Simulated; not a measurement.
# Hf2Te: further runs on a relaxed guess, part 3 of 3

Aim: for this structure of Hf2Te, see whether it has a gap, which orbitals make up the states near it and how charge is shared, tighten the relaxation and test it by its phonons.

DFT PBE, scalar-relativistic, plane waves, PAW.

## Step 4: Force constants and dispersion

File input.yaml:

```yaml
crystal:
  lattice:
    - [3.7802449773, 0.0, 0.0]
    - [0.0, 3.7802449773, 0.0]
    - [0.0, 0.0, 10.7597998725]
  atoms:
    - { symbol: Hf, position: [0.5, 0.0, 0.7747448988] }
    - { symbol: Hf, position: [0.0, 0.5, 0.2252551012] }
    - { symbol: Hf, position: [0.5, 0.0, 0.0637887747] }
    - { symbol: Hf, position: [0.0, 0.5, 0.9362112253] }
    - { symbol: Te, position: [0.5, 0.0, 0.3499858155] }
    - { symbol: Te, position: [0.0, 0.5, 0.6500141845] }
basis:
  ecutwfc: 420
kpoints:
  mp_grid: { grid: [10, 10, 4] }
hamiltonian:
  xc: pbe
scf:
  occupations: { method: fermi_dirac, width: 0.15 }
output:
  eigenvalues: true
phonons:
  method: dfpt
  eigenvectors: true
  qmesh: [2, 2, 1]
  temperatures: { t_max: 1000, t_step: 100 }
  qpath:
    path:
      - [[0.0, 0.0, 0.0], [0.0, 0.5, 0.0], [0.5, 0.5, 0.0], [0.0, 0.0, 0.0], [0.0, 0.0, 0.5], [0.0, 0.5, 0.5], [0.5, 0.5, 0.5], [0.0, 0.0, 0.5]]
      - [[0.0, 0.5, 0.0], [0.0, 0.5, 0.5]]
      - [[0.5, 0.5, 0.0], [0.5, 0.5, 0.5]]
    npoints: 8
```

Started as:

```bash
$ dft run input.yaml --threads 1 --pin off --max-ram 2560MiB --backend cpu --events-out ev --progress --plain --runs-dir out
```

Log:

```text
Warning: RAYON_NUM_THREADS=1 ignored (pool sized by the plan → 1); use --threads N
band count auto-derived: 83 (N_el = 136.0; filled up to band 68; 82 by the electrons, moments and atoms)
Engine: dft, aarch64-unknown-linux-gnu
Pseudopotentials: kind: paw
Pseudopotential: Hf, paw, valence charge 26, recommended cutoff 420 eV (normal), Hf.paw
Pseudopotential: Te, paw, valence charge 16, recommended cutoff 420 eV (normal), Te.paw
Functional definition: PBE
  parameter kappa = 0.804
  parameter beta = 0.06672455060314922
  exchange = pbe_x(kappa = kappa, mu = beta*pi^2/3)
  correlation = pbe_c(beta = beta)
Crystal: 6 atoms, lattice volume = 153.760 Å³
Basis set: ecut = 420 eV, 2947 PW (Γ), exchange–correlation on 60×60×144 points (8 copies of the dense FFT grid, shifted against one another)
Bands: 83, of which v1, the nominal top of the filled ones, is band 68 counted from 1 (67 counted from 0)
Symmetry: 16 space group operations
k-points: 63 of 400
Non-local potential: Hf, projectors of the file, l = 0: 3, l = 1: 2, l = 2: 2, l = 3: 3
Non-local potential: Te, projectors of the file, l = 0: 2, l = 1: 2, l = 2: 2, l = 3: 2
PAW form: soft (Blöchl's): semilocal exchange-correlation on the pseudo side does not see the compensation charge
PAW one-centre angular grid: Hf, 590 points (default); XC on 64 Gauss nodes
PAW one-centre angular grid: Te, 590 points (default); XC on 64 Gauss nodes
Initial density: superposition of atomic densities (neutral atoms: chi_scale 0, normalization atom), corrected by the library's trained network
Initial wavefunctions: pseudopotential atomic-orbital guess
Functional: x = pbe(κ = 0.804, μ = 0.2195149727645171), c = pbe(β = 0.06672455060314922)
SCF iter   1: F=—  HF=-76848.456396 eV  |F-HF|=—  |Δ(HF+E_count)|=         —  Δρ=7.11e-3  dr2=6.84e-1  ethr=1.77e-3  ⟨swp⟩=5.3  Hψ=16902  notcnv=0
preconditioner: auto → LDOS  [metal: Δε(μ)=0.018 eV  Ē_g=16.886 eV  σ=0.150 eV  W_gap=0.03  n_scr=56 (ndim 8)  ℏωp=31.1 eV  f_vac=0.073  D(μ)=4.01/eV (n_scr^D=26)  β→1.0]
SCF iter   2: F=—  HF=-76848.414944 eV  |F-HF|=—  |Δ(HF+E_count)|=   4.15e-2  Δρ=3.79e-3  dr2=1.24e-1  ethr=5.03e-4  ⟨swp⟩=2.0  Hψ=6968  notcnv=0
SCF iter   3: F=—  HF=-76848.404532 eV  |F-HF|=—  |Δ(HF+E_count)|=   1.04e-2  Δρ=1.17e-3  dr2=5.19e-3  ethr=9.11e-5  ⟨swp⟩=2.0  Hψ=8112  notcnv=0
SCF iter   4: F=—  HF=-76848.403668 eV  |F-HF|=—  |Δ(HF+E_count)|=   8.64e-4  Δρ=2.73e-4  dr2=1.37e-4  ethr=3.82e-6  ⟨swp⟩=2.0  Hψ=8300  notcnv=0
SCF iter   5: F=—  HF=-76848.403680 eV  |F-HF|=—  |Δ(HF+E_count)|=   1.11e-5  Δρ=8.48e-5  dr2=1.29e-5  ethr=1.01e-7  ⟨swp⟩=2.0  Hψ=8476  notcnv=0
SCF iter   6: F=—  HF=-76848.403672 eV  |F-HF|=—  |Δ(HF+E_count)|=   7.87e-6  Δρ=3.63e-5  dr2=1.39e-6  ethr=9.47e-9  ⟨swp⟩=2.0  Hψ=9478  notcnv=0
SCF iter   7: F=—  HF=-76848.403675 eV  |F-HF|=—  |Δ(HF+E_count)|=   3.64e-6  Δρ=1.11e-5  dr2=3.08e-7  ethr=1.02e-9  ⟨swp⟩=2.0  Hψ=9497  notcnv=0
SCF iter   8: F=—  HF=-76848.403675 eV  |F-HF|=—  |Δ(HF+E_count)|=   5.77e-8  Δρ=3.45e-6  dr2=2.16e-8  ethr=2.26e-10  ⟨swp⟩=2.0  Hψ=6352  notcnv=0
SCF iter   9: F=—  HF=-76848.403675 eV  |F-HF|=—  |Δ(HF+E_count)|=   1.22e-8  Δρ=9.66e-7  dr2=2.59e-9  ethr=1.59e-11  ⟨swp⟩=2.1  Hψ=8302  notcnv=0
SCF iter  10: F=—  HF=-76848.403675 eV  |F-HF|=—  |Δ(HF+E_count)|=  6.26e-10  Δρ=3.64e-7  dr2=2.85e-10  ethr=1.90e-12  ⟨swp⟩=2.0  Hψ=9384  notcnv=0
SCF iter  11: F=—  HF=-76848.403675 eV  |F-HF|=—  |Δ(HF+E_count)|=  1.31e-10  Δρ=1.17e-7  dr2=1.90e-11  ethr=1.00e-12  ⟨swp⟩=2.0  Hψ=7109  notcnv=0
SCF iter  12: F=-76848.403675 eV  HF=-76848.403675 eV  |F-HF|=2.91e-11  |Δ(HF+E_count)|=  4.37e-11  Δρ=5.33e-8  dr2=3.46e-12  ethr=1.00e-12  ⟨swp⟩=6.5  Hψ=26379  notcnv=0
the search or the solves at the SCF's close seem to have found levels that the self-consistency loop had missed (the run counts 2). By its estimate they hold under 1e-12 electrons; where the run keeps them, the occupations were computed again with them
SCF 1 converged in 12 iterations: F = -76848.403675 eV  dr2 = 3.46e-12
phonons: the bands overlap, so this run is a metal and interpolates without the dipole-dipole term. If the crystal is really an insulator or semiconductor, its LO-TO splitting is missing
NSCF: frozen V_eff on 63 k-points
NSCF: frozen V_eff on 108 k-points
DFPT response loops at q = (0, 0, 0) (fractional): preconditioner auto → Kerker (q_TF=auto, 2.673 Å⁻¹) (partly filled bands, converged f_vac=0.074); β = 1.00, the filter's whole step (`scf.mixing.beta` (0.50) is not read by the response loops under this deck's `scf.mixing.preconditioner`; to damp them name `kerker` or `kerker_dos`, under which they read `scf.mixing.beta`, and type it under 1.00, their step now; both keys bind the ground state too); Broyden in place of MSR1
the response loops of the zone centre start from zero, take more passes and end by a threshold: the memory limit or budget leaves too little room for the subspace of the ground state's own states beside the solves, or none could be made (phonons.method)
```

Wall time 39 min (1 thread of Arm Neoverse V1, shared host).

It was stopped at the time limit.

## Step 5: Phonons at the zone centre

input.yaml, as its differences from that of step 4:

```diff
@@ -25,9 +25 @@
   eigenvectors: true
-  qmesh: [2, 2, 1]
-  temperatures: { t_max: 1000, t_step: 100 }
-  qpath:
-    path:
-      - [[0.0, 0.0, 0.0], [0.0, 0.5, 0.0], [0.5, 0.5, 0.0], [0.0, 0.0, 0.0], [0.0, 0.0, 0.5], [0.0, 0.5, 0.5], [0.5, 0.5, 0.5], [0.0, 0.0, 0.5]]
-      - [[0.0, 0.5, 0.0], [0.0, 0.5, 0.5]]
-      - [[0.5, 0.5, 0.0], [0.5, 0.5, 0.5]]
-    npoints: 8
```

Started as:

```bash
$ dft run input.yaml --threads 1 --pin off --max-ram 2560MiB --backend cpu --events-out ev --progress --plain --runs-dir out
```

Log:

```text
Warning: RAYON_NUM_THREADS=1 ignored (pool sized by the plan → 1); use --threads N
band count auto-derived: 83 (N_el = 136.0; filled up to band 68; 82 by the electrons, moments and atoms)
zone centre: on kpoints.mp_grid the ground state, and the responses unless they are solved on pairs of k-points, stand on 108 of the mesh's 400 k-points, reduced under 4 symmetry operations, with k and −k counted as one. Each operation leaves every solved displacement unchanged or reverses it
[... 9 set-up lines as earlier in the session ...]
Crystal: 6 atoms, lattice volume = 153.760 Å³
Basis set: ecut = 420 eV, 2947 PW (Γ), exchange–correlation on 60×60×144 points (8 copies of the dense FFT grid, shifted against one another)
Bands: 83, of which v1, the nominal top of the filled ones, is band 68 counted from 1 (67 counted from 0)
[... 1 set-up line as earlier in the session ...]
k-points: 108 of 400 (irreducible under 4 space group operations, time reversal used)
[... 8 set-up lines as earlier in the session ...]
SCF iter   1: F=—  HF=-76848.456395 eV  |F-HF|=—  |Δ(HF+E_count)|=         —  Δρ=7.11e-3  dr2=6.84e-1  ethr=1.77e-3  ⟨swp⟩=5.4  Hψ=29000  notcnv=0
preconditioner: auto → LDOS  [metal: Δε(μ)=0.018 eV  Ē_g=16.886 eV  σ=0.150 eV  W_gap=0.03  n_scr=56 (ndim 8)  ℏωp=31.1 eV  f_vac=0.073  D(μ)=4.01/eV (n_scr^D=26)  β→1.0]
SCF iter   2: F=—  HF=-76848.414940 eV  |F-HF|=—  |Δ(HF+E_count)|=   4.15e-2  Δρ=3.79e-3  dr2=1.24e-1  ethr=5.03e-4  ⟨swp⟩=2.0  Hψ=11929  notcnv=0
SCF iter   3: F=—  HF=-76848.404531 eV  |F-HF|=—  |Δ(HF+E_count)|=   1.04e-2  Δρ=1.17e-3  dr2=5.18e-3  ethr=9.12e-5  ⟨swp⟩=2.1  Hψ=13870  notcnv=0
SCF iter   4: F=—  HF=-76848.403670 eV  |F-HF|=—  |Δ(HF+E_count)|=   8.62e-4  Δρ=2.73e-4  dr2=1.37e-4  ethr=3.81e-6  ⟨swp⟩=2.0  Hψ=14249  notcnv=0
SCF iter   5: F=—  HF=-76848.403680 eV  |F-HF|=—  |Δ(HF+E_count)|=   1.03e-5  Δρ=8.44e-5  dr2=1.27e-5  ethr=1.01e-7  ⟨swp⟩=2.0  Hψ=14426  notcnv=0
SCF iter   6: F=—  HF=-76848.403673 eV  |F-HF|=—  |Δ(HF+E_count)|=   7.31e-6  Δρ=3.62e-5  dr2=1.39e-6  ethr=9.35e-9  ⟨swp⟩=2.0  Hψ=16241  notcnv=0
SCF iter   7: F=—  HF=-76848.403675 eV  |F-HF|=—  |Δ(HF+E_count)|=   2.51e-6  Δρ=1.11e-5  dr2=3.05e-7  ethr=1.02e-9  ⟨swp⟩=2.0  Hψ=16276  notcnv=0
SCF iter   8: F=—  HF=-76848.403675 eV  |F-HF|=—  |Δ(HF+E_count)|=   5.80e-8  Δρ=3.45e-6  dr2=2.16e-8  ethr=2.24e-10  ⟨swp⟩=2.0  Hψ=11027  notcnv=0
SCF iter   9: F=—  HF=-76848.403675 eV  |F-HF|=—  |Δ(HF+E_count)|=   1.22e-8  Δρ=9.63e-7  dr2=2.57e-9  ethr=1.59e-11  ⟨swp⟩=2.1  Hψ=14168  notcnv=0
SCF iter  10: F=—  HF=-76848.403675 eV  |F-HF|=—  |Δ(HF+E_count)|=  6.84e-10  Δρ=3.62e-7  dr2=2.82e-10  ethr=1.89e-12  ⟨swp⟩=2.0  Hψ=16077  notcnv=0
SCF iter  11: F=—  HF=-76848.403675 eV  |F-HF|=—  |Δ(HF+E_count)|=  5.82e-11  Δρ=1.15e-7  dr2=1.83e-11  ethr=1.00e-12  ⟨swp⟩=2.0  Hψ=12202  notcnv=0
SCF iter  12: F=-76848.403675 eV  HF=-76848.403675 eV  |F-HF|=0.00e0  |Δ(HF+E_count)|=  1.46e-11  Δρ=5.29e-8  dr2=3.42e-12  ethr=1.00e-12  ⟨swp⟩=6.5  Hψ=45043  notcnv=0
the search or the solves at the SCF's close seem to have found levels that the self-consistency loop had missed (the run counts 3). By its estimate they hold under 1e-12 electrons; where the run keeps them, the occupations were computed again with them
SCF 1 converged in 12 iterations: F = -76848.403675 eV  dr2 = 3.42e-12
DFPT response loops at Γ: preconditioner auto → Kerker (q_TF=auto, 2.673 Å⁻¹) (partly filled bands, converged f_vac=0.074); β = 1.00, the filter's whole step (`scf.mixing.beta` (0.50) is not read by the response loops under this deck's `scf.mixing.preconditioner`; to damp them name `kerker` or `kerker_dos`, under which they read `scf.mixing.beta`, and type it under 1.00, their step now; both keys bind the ground state too); Broyden in place of MSR1
the run's response loops start from zero, take more passes and end by a threshold: the memory limit or budget leaves too little room for the subspace of the ground state's own states beside the solves, or none could be made (phonons.method)
```

It took 13 min on 1 thread of Arm Neoverse V1, shared host.

The run hit its time limit, so its numbers aren't used.

## Step 6: Outcome

The summary covers parts 1 to 3.

| quantity | value |
| --- | --- |
| gap | none (metal) |
| states at the Fermi level | 3.46 per eV per cell |
| Bader charges | Hf +0.39 to +0.65, Te -1.05 e |

**Reading.** It comes out metallic. Of the projected weight within 0.25 eV of the Fermi level, the largest part is Hf 5d (90 %). Bader charges reach 1.0 e, so charge transfer in this metal is strong. Spin-orbit coupling is left out, which matters for the bands of Hf, Te. Layers here are held mostly by dispersion, which this level lacks, so their spacing and the stiffness across them are unreliable there.
